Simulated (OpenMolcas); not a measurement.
# Au⁶⁺ among point charges: CASSCF and CASPT2 levels and susceptibility

How does a field of 6 point charges split the states of Au⁶⁺, and what χT follows?

The numbers are computed with OpenMolcas 26.06 (state-averaged CASSCF and CASPT2, spin-orbit coupling by RASSI with atomic mean-field integrals), except any that are marked as measured or tabulated.

## 1. What is computed

```
Species                           : Au⁶⁺ (gold, Z = 79, 73 electrons)
Basis                             : ANO-RCC-VDZP [7s6p4d2f], 59 functions
Scalar Hamiltonian                : DKH2, point nucleus
Inactive shells                   : 1s 2s 2p 3s 3p 3d 4s 4p 4d 4f 5s 5p
Active space                      : 5 electrons in 5 orbitals (5d)
Some configurations of this space : 5d⁵
Orbitals                          : optimised for each spin and parity, averaged over all roots
```

Outer shells as boxes (Hund's rule):

5d5
```
5d [↑ ][↑ ][↑ ][↑ ][↑ ]
```

The ion sits among 6 point charges of -1.1 e arranged as a tetragonal octahedron (D4h), 1.89 Å from the ion, with the axial distance 1.644 Å.

The work runs as a chain of OpenMolcas steps in one folder; each step below is one input file. Labels, J, g values, rates, χT and fits are worked out afterwards by a script from the matrices that RASSI stores. The input lists half of the charges; inversion (Group=XYZ) makes the rest.

## 2. Basis and integrals

File a.inp:

```
&GATEWAY
Coord
1

Au 0.0 0.0 0.0
Basis=ANO-RCC-VDZP
Group=XYZ
NoMove
AngMom=0.0 0.0 0.0
AMFI
XField
3 Angstrom 0
1.890000 0.000000 0.000000 -1.100000
0.000000 1.890000 0.000000 -1.100000
0.000000 0.000000 1.644300 -1.100000
&SEWARD
```

The run is started by

```sh
> OMP_NUM_THREADS=1 MOLCAS_MEM=1689 MOLCAS_PROJECT=a pymolcas a.inp > a.log
```

Standard output:

```text
Basis set label: AU.ANO-RCC...7S6P4D2F.

      Electronic valence basis set:
      ------------------
      Associated Effective Charge  79.000000 au
      Associated Actual Charge     79.000000 au
      Nuclear Model: Point charge

      Shell  nPrim  nBasis  Cartesian Spherical Contaminant
         s      24       7        X
         p      21       6        X
         d      15       4                 X
         f      11       2                 X
                  Relativistic Douglas-Kroll-Hess integrals:
                    - DKH order of Hamiltonian: 2
                    - DKH order of Properties : 0
                  Atomic mean-field integrals
```

## 3. CASSCF: sextets of even parity, 1 root

File a.inp:

```
&RASSCF
FileOrb=start.orb
Symmetry=1
Spin=6
nActEl=5 0 0
Inactive=15 19
Ras2=5 0
CIRoot=1 1 1
SDav=1
CIMx=300
Iter=120 100
PrWF=0.3
OrbListing=Nothing
MaxOrb=0
>>> COPY $Project.JobIph JOB001
```

The run is started by

```sh
> OMP_NUM_THREADS=1 MOLCAS_MEM=1689 MOLCAS_PROJECT=a pymolcas a.inp > a.log
```

start.orb holds the contracted functions of the basis, ordered by shell, or the orbitals of the step before.

Standard output:

```text
Wave function specifications:
      -----------------------------

      Number of closed shell electrons          68
      Number of electrons in active shells       5
      Max number of holes in RAS1 space          0
      Max nr of electrons in RAS3 space          0
      Number of inactive orbitals               34
      Number of active orbitals                  5
      Number of secondary orbitals              20
      Spin quantum number                      2.5
      State symmetry                             1
Orbital specifications:
      -----------------------

      Symmetry species                           1   2
                                                ag  au
      Frozen orbitals                            0   0
      Inactive orbitals                         15  19
      Active orbitals                            5   0
      RAS1 orbitals                              0   0
      RAS2 orbitals                              5   0
      RAS3 orbitals                              0   0
      Secondary orbitals                         7  13
      Deleted orbitals                           0   0
      Number of basis functions                 27  32
      Number of CSFs                             1
      Number of root(s) required                 1
      Iter CI   SX   CI       RASSCF       Energy    max ROT     max BLB   max BLB  Level Ln srch  Step   QN
          iter iter root      energy       change     param      element    value   shift minimum  type update
 Nr of preliminary CI iterations:   1
      Total energies have been shifted. Add               -18000.00 au
        1   1    7    1  -995.60581827    0.00E+00   2.39E-01*  18  25 1  6.72E-01*  0.00   0.00    SX    NO
        2   1    6    1  -996.55738114   -9.52E-01*  3.91E-02   11  27 2 -1.28E-01*  0.00   0.00    SX    NO
        3   1    5    1  -996.58528187   -2.79E-02*  1.24E-03    7  23 2  1.26E-02*  0.00   0.00    SX    NO
        4   1    5    1  -996.58536830   -8.64E-05*  2.61E-04   17  23 2  1.83E-03*  0.00   0.00    SX    NO
        5   1    5    1  -996.58537069   -2.39E-06*  9.24E-05   10  26 2  4.06E-04*  0.00   0.79    QN   YES
        6   1    3    1  -996.58537091   -2.16E-07*  1.87E-06   17  23 2  1.42E-05   0.00   1.01    QN   YES
        7   1    2    1  -996.58537091   -2.58E-10  -2.23E-07   17  20 2 -1.58E-06   0.00   1.05    QN   YES
      Convergence after  7 iterations
        8   1    2    1  -996.58537091    3.64E-11  -2.23E-07   19  25 2 -6.08E-08   0.00   1.05    QN   YES
      Natural orbitals and occupation numbers for root  1
      sym 1:   1.000000   1.000000   1.000000   1.000000   1.000000
::    RASSCF root number  1 Total energy: -18996.58537091
```

## 4. Reference wave functions, quartets of even parity, 24 roots

File a.inp:

```
&RASSCF
FileOrb=start.orb
Symmetry=1
Spin=4
nActEl=5 0 0
Inactive=15 19
Ras2=5 0
CIRoot=24 24 1
SDav=24
CIMx=300
Iter=120 100
PrWF=0.3
OrbListing=Nothing
MaxOrb=0
>>> COPY $Project.JobIph JOB002
```

Standard output, cut to the lines that bear on the results:

```text
[...]
      Number of active orbitals                  5
[...]
      Spin quantum number                      1.5
[...]
      Active orbitals                            5   0
[...]
      Number of CSFs                            24
      Number of root(s) required                24
[...]
      Convergence after  7 iterations
[...]
      Natural orbitals and occupation numbers for root  1
      sym 1:   1.860303   1.022839   0.976091   1.002204   0.138564
      Natural orbitals and occupation numbers for root  2
      sym 1:   1.002204   1.860303   0.138564   1.022839   0.976091
      Natural orbitals and occupation numbers for root  3
      sym 1:   1.574799   1.000000   0.425201   1.000000   1.000000
::    RASSCF root number  1 Total energy: -18996.45776212
::    RASSCF root number  2 Total energy: -18996.45776212
::    RASSCF root number  3 Total energy: -18996.45246251
[...]
::    RASSCF root number 21 Total energy: -18996.33747223
::    RASSCF root number 22 Total energy: -18996.33747223
::    RASSCF root number 23 Total energy: -18996.33149947
::    RASSCF root number 24 Total energy: -18996.31883923
```

## 5. Reference wave functions, doublets of even parity, 75 roots

File a.inp:

```
&RASSCF
FileOrb=start.orb
Symmetry=1
Spin=2
nActEl=5 0 0
Inactive=15 19
Ras2=5 0
CIRoot=75 75 1
SDav=75
CIMx=300
Iter=120 100
PrWF=0.3
OrbListing=Nothing
MaxOrb=0
>>> COPY $Project.JobIph JOB003
```

Standard output, cut to the lines that bear on the results:

```text
[...]
      Number of active orbitals                  5
[...]
      Spin quantum number                      0.5
[...]
      Active orbitals                            5   0
[...]
      Number of CSFs                            75
      Number of root(s) required                75
[...]
      Convergence after  6 iterations
[...]
      Natural orbitals and occupation numbers for root  1
      sym 1:   1.724167   1.129585   0.338421   1.664934   0.142893
      Natural orbitals and occupation numbers for root  2
      sym 1:   1.129585   1.724167   0.142893   1.664934   0.338421
      Natural orbitals and occupation numbers for root  3
      sym 1:   1.585369   1.585369   0.471815   1.167013   0.190434
::    RASSCF root number  1 Total energy: -18996.39988719
::    RASSCF root number  2 Total energy: -18996.39988719
::    RASSCF root number  3 Total energy: -18996.39457843
[...]
::    RASSCF root number 27 Total energy: -18996.33620092
::    RASSCF root number 28 Total energy: -18996.32946760
::    RASSCF root number 29 Total energy: -18996.32946760
::    RASSCF root number 30 Total energy: -18996.32712594
```

## 6. State interaction with spin-orbit coupling

File a.inp:

```
&RASSI
NrOfJobIphs=3 1 24 75
1
1 2 3 4 5 6 7 8 9 10 11 12 13 14 15 16 17 18 19 20 21 22 23 24
1 2 3 4 5 6 7 8 9 10 11 12 13 14 15 16 17 18 19 20 21 22 23 24 25 26 27
28 29 30 31 32 33 34 35 36 37 38 39 40 41 42 43 44 45 46 47 48 49 50 51
52 53 54 55 56 57 58 59 60 61 62 63 64 65 66 67 68 69 70 71 72 73 74 75
IphNames
JOB001
JOB002
JOB003
EJob
SpinOrbit
DIPRint=1.0
SOCoupling=1000.0
Subsets=2
Property=9
'ANGMOM' 1 'ANGMOM' 2 'ANGMOM' 3 'MLTPL  1' 1 'MLTPL  1' 2 'MLTPL  1' 3
'AMFI' 1 'AMFI' 2 'AMFI' 3
SOProperty=3
'ANGMOM' 1 'ANGMOM' 2 'ANGMOM' 3
```

Standard output, cut to the lines that bear on the results:

```text
SPIN-FREE ENERGIES:
  (Shifted by EMIN (a.u.) =     -18996.5853709113)
 SF State       Relative EMIN(au)   Rel lowest level(eV)    D:o, cm**(-1)      L_eff
     1             0.0000000000        0.0000000000              0.0000         0.0
     2             0.1276087899        3.4724120710          28006.8921         3.4
     3             0.1276087899        3.4724120710          28006.8921         3.4
     4             0.1329084048        3.6166219373          29170.0231         3.7
     5             0.1373308657        3.7369632307          30140.6411         3.6
     6             0.1417426725        3.8570146103          31108.9208         3.9
     7             0.1442292688        3.9246783411          31654.6656         4.0
     8             0.1442292688        3.9246783411          31654.6656         4.0
     9             0.1459793313        3.9722999678          32038.7599         4.0
    10             0.1464639410        3.9854868697          32145.1195         4.0
[...]
Eigenvalues of complex Hamiltonian:
   -----------------------------------
  (Shifted by EMIN (a.u.) =     -18996.5853709113)
 SO State       Relative EMIN(au)   Rel lowest level(eV)    D:o, cm**(-1)     J-value
     1            -0.0362602247        0.0000000000              0.0000         1.3
     2            -0.0362602247        0.0000000000              0.0000         1.3
     3            -0.0352668632        0.0270307421            218.0176         2.0
     4            -0.0352668632        0.0270307421            218.0176         2.0
     5            -0.0335166781        0.0746557041            602.1389         2.5
     6            -0.0335166781        0.0746557041            602.1389         2.5
     7             0.0501066322        2.3501618997          18955.3341         2.0
     8             0.0501066322        2.3501618997          18955.3341         2.0
     9             0.0588120628        2.5870487359          20865.9552         1.9
    10             0.0588120628        2.5870487359          20865.9552         1.9
    11             0.0751028412        3.0303433983          24441.3678         2.4
[...]
```

These steps took 21 s in all on 1 thread of Arm Neoverse V2, shared host.

Spin-free states, with their symmetry labels:

| state | degeneracy | E (cm-1) | free-ion L (%) |
| --- | --- | --- | --- |
| 6A1 | 1 | 0 | S (100) |
| 4E | 2 | 28007 | G (70) |
| 4B2 | 1 | 29170 | G (79) |
| 4A2 | 1 | 30141 | G (80) |
| 4B1 | 1 | 31109 | G (94) |
| 4E | 2 | 31655 | G (97) |
| 4A1 | 1 | 32039 | G (100) |
| 4A1 | 1 | 32145 | G (100) |
| 4B2 | 1 | 36630 | D (77) |
| 4E | 2 | 37427 | D (61) |
| 4B1 | 1 | 37807 | D (90) |
| 4A2 | 1 | 39469 | P (80) |
| 4A1 | 1 | 39553 | D (100) |
| 2E | 2 | 40709 | I (61) |
| 2B2 | 1 | 41874 | I (68) |
| 4E | 2 | 42285 | P (52) |
| 2E | 2 | 43236 | I (75) |
| 2B1 | 1 | 43287 | I (80) |
| 2E | 2 | 43994 | I (81) |
| 2A2 | 1 | 44073 | I (84) |
| 2A1 | 1 | 44459 | I (83) |
| 2B2 | 1 | 45229 | I (90) |
| 2B1 | 1 | 45515 | I (94) |
| 2A1 | 1 | 45770 | I (98) |

With spin-orbit coupling:

| E (cm-1) | Degeneracy | Label | 2S+1 | g |
| --- | --- | --- | --- | --- |
| 0.0 | 2 | E3/2 | 6 | 2.34 2.34 8.15 |
| 218.0 | 2 | E3/2 | 6 | 2.36 2.36 4.37 |
| 602.1 | 2 | E1/2 | 6 | 1.92 5.73 5.73 |
| 18955 | 2 | E3/2 | 4 | 0.33 2.42 2.42 |
| 20866 | 2 | E3/2 | 4 | 1.57 2.73 2.73 |
| 24441 | 2 | E1/2 | 4 | 1.45 2.65 2.65 |
| 27452 | 2 | E1/2 | 4 | 0.03 0.03 8.62 |
| 28545 | 2 | E3/2 | 4 | 0.56 0.56 2.30 |
| 29105 | 2 | E1/2 | 4 | 0.42 3.13 3.13 |
| 29750 | 2 | E3/2 | 4 | 0.22 0.22 4.88 |
| 30505 | 2 | E3/2 | 4 | 0.07 1.56 1.56 |
| 31429 | 2 | E1/2 | 4 | 2.51 2.51 2.66 |
| 31641 | 2 | E3/2 | 4 | 0.98 0.98 2.82 |
| 31888 | 2 | E1/2 | 4 | 0.12 0.12 9.83 |
| 32200 | 2 | E3/2 | 4 | 0.07 0.07 5.82 |
| 32239 | 2 | E1/2 | 4 | 0.93 0.93 5.54 |
| 33233 | 2 | E1/2 | 4 | 0.55 2.32 2.32 |
| 33439 | 2 | E3/2 | 4 | 2.09 3.50 3.50 |
| 33937 | 2 | E3/2 | 4 | 2.24 2.24 2.86 |
| 34043 | 2 | E1/2 | 4 | 1.32 1.47 1.47 |
| 34935 | 2 | E1/2 | 4 | 2.66 2.66 5.38 |
| 35011 | 2 | E3/2 | 4 | 0.66 2.71 2.71 |
| 35731 | 2 | E1/2 | 4 | 0.61 0.61 3.00 |
| 35744 | 2 | E3/2 | 4 | 1.96 4.20 4.20 |

The table of states holds 24 of 76 computed; the rest, higher up, is left out. Principal g values are given for doublets only; a zero marks a field direction without first-order Zeeman splitting.

Powder χT (cm³ K/mol): 2.43 at 2 K, 2.46 at 5 K, 2.50 at 10 K, 2.59 at 20 K, 2.85 at 50 K, 3.19 at 100 K, 3.38 at 150 K, 3.50 at 200 K, 3.59 at 250 K, 3.65 at 300 K.

Orbitals of the lowest block (energies include the constant potential of the surroundings):

| shell | space | energy (hartree) | mean occupation | ⟨r²⟩ (bohr²) |
| --- | --- | --- | --- | --- |
| 1s | inactive | -2977.3240 | 2.000 | 0.000362 |
| 2s | inactive | -532.4447 | 2.000 | 0.00591 |
| 2p | inactive | -462.9588 | 6.000 | 0.00497 |
| 3s | inactive | -129.2285 | 2.000 | 0.0385 |
| 3p | inactive | -108.5988 | 6.000 | 0.0394 |
| 3d | inactive | -85.3854 | 10.000 | 0.0329 |
| 4s | inactive | -30.4379 | 2.000 | 0.187 |
| 4p | inactive | -23.5140 | 6.000 | 0.212 |
| 4d | inactive | -14.7940 | 10.000 | 0.242 |
| 4f | inactive | -5.1328 | 14.000 | 0.293 |
| 5s | inactive | -5.9136 | 2.000 | 0.974 |
| 5p | inactive | -3.8928 | 6.000 | 1.22 |
| 5d | RAS2 |  | 5.000 | 1.90 |

(Continued in part 2 of 2.)
